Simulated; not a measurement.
A first try at a rigid scan of one bond length of CH6AlFSi, SMILES F[CH]([AlH2])[SiH3], using the program's Python interface.

`scan_ch6alfsi.py`:
```python
"""Stretching a bond of CH6AlFSi, the rest held rigid."""

import warnings

import dft as az
import numpy as np

GEOMETRY = """
F    -1.46850    1.18580    0.06740
C    -0.25330    0.74310   -0.20470
Al    0.70960    0.53460    1.49650
Si   -0.30530   -0.89600   -1.06620
H     0.29460    1.45260   -0.87500
H     0.99480    1.81720    2.44540
H     1.30960   -0.90270    1.95100
H    -1.06150   -1.83840   -0.20710
H    -1.10770   -0.72540   -2.28470
H     0.97080   -1.42200   -1.31960
"""


def main() -> None:
    warnings.simplefilter("ignore", az.DeckWarning)

    ch6alfsi = az.Crystal.molecule()
    for line in GEOMETRY.strip().splitlines():
        symbol, *xyz = line.split()
        ch6alfsi = ch6alfsi.atom(symbol, [float(v) for v in xyz])

    symbols = [site.symbol for site in ch6alfsi.cartesian_sites]
    start = np.array([site.position_ang for site in ch6alfsi.cartesian_sites])
    axis = (start[9] - start[3]) / np.linalg.norm(start[9] - start[3])
    moving = [9]
    lengths, energies = [1.235, 1.291, 1.347, 1.403, 1.459, 1.516, 1.572, 1.656], []
    for length in lengths:
        xyz = start.copy()
        xyz[moving] += (length - np.linalg.norm(start[9] - start[3])) * axis
        point = az.Crystal.molecule()
        for symbol, place in zip(symbols, xyz):
            point = point.atom(symbol, place.tolist())
        calculation = point
        calculation = calculation.basis(gaussian="cc-pVDZ")
        calculation = calculation.correlation("MP2")
        r = calculation.run(threads=1, pin="off").report
        energies.append(r["free_energy_ev"])
        print(f"r = {length:6.3f} A  E = {energies[-1]:.5f} eV  <S^2> = {abs(r['mean_field']['state']['spin_squared']):.3f}")

    # quartic fit about the minimum
    fit = np.polynomial.Polynomial.fit(lengths, np.array(energies) - min(energies), 4).convert()
    roots = [r.real for r in fit.deriv().roots() if abs(r.imag) < 1e-9 and fit.deriv(2)(r.real) > 0]
    r_e = min(roots, key=lambda r: abs(r - lengths[int(np.argmin(energies))]))
    print(f"minimum of the fit at {r_e:.4f} A, force constant {fit.deriv(2)(r_e):.2f} eV/A^2")


if __name__ == "__main__":
    main()
```

```console
$ python scan_ch6alfsi.py
Traceback (most recent call last):
  File "scan_ch6alfsi.py", line 56, in <module>
    main()
    ~~~~^^
  File "scan_ch6alfsi.py", line 42, in main
    calculation = calculation.basis(gaussian="cc-pVDZ")
                  ^^^^^^^^^^^^^^^^^
AttributeError: 'Crystal' object has no attribute 'basis'
```

Why does it end like this?

The fault: settings are called on the crystal, without .calculation(). Mended:

```diff
--- before
+++ after
@@ -40,3 +40,3 @@
             point = point.atom(symbol, place.tolist())
-        calculation = point
+        calculation = point.calculation()
         calculation = calculation.basis(gaussian="cc-pVDZ")
```

After the fix:

```console
$ python scan_ch6alfsi.py
r =  1.235 A  E = -18287.54026 eV  <S^2> = 0.000
r =  1.291 A  E = -18287.92600 eV  <S^2> = 0.000
r =  1.347 A  E = -18288.18175 eV  <S^2> = 0.000
r =  1.403 A  E = -18288.33349 eV  <S^2> = 0.000
r =  1.459 A  E = -18288.40198 eV  <S^2> = 0.000
r =  1.516 A  E = -18288.40359 eV  <S^2> = 0.000
r =  1.572 A  E = -18288.35218 eV  <S^2> = 0.000
r =  1.656 A  E = -18288.20077 eV  <S^2> = 0.000
minimum of the fit at 1.4884 A, force constant 18.51 eV/A^2
```

Notes:
- Total energies depend on the basis set; only differences at equal settings carry meaning.
- The rest of the molecule is held rigid at a force-field or estimated start geometry, and the basis set is modest; single-reference methods fail as a bond breaks.
- The orbitals are restricted, so S² is zero by construction.
- S² is that of the Hartree-Fock reference.
- Run time: 8.7 s on 1 thread of Arm Neoverse V2, on a shared host, peak memory 0.23 GiB.

(Lines on the test bed's own set-up are left out of the output.)
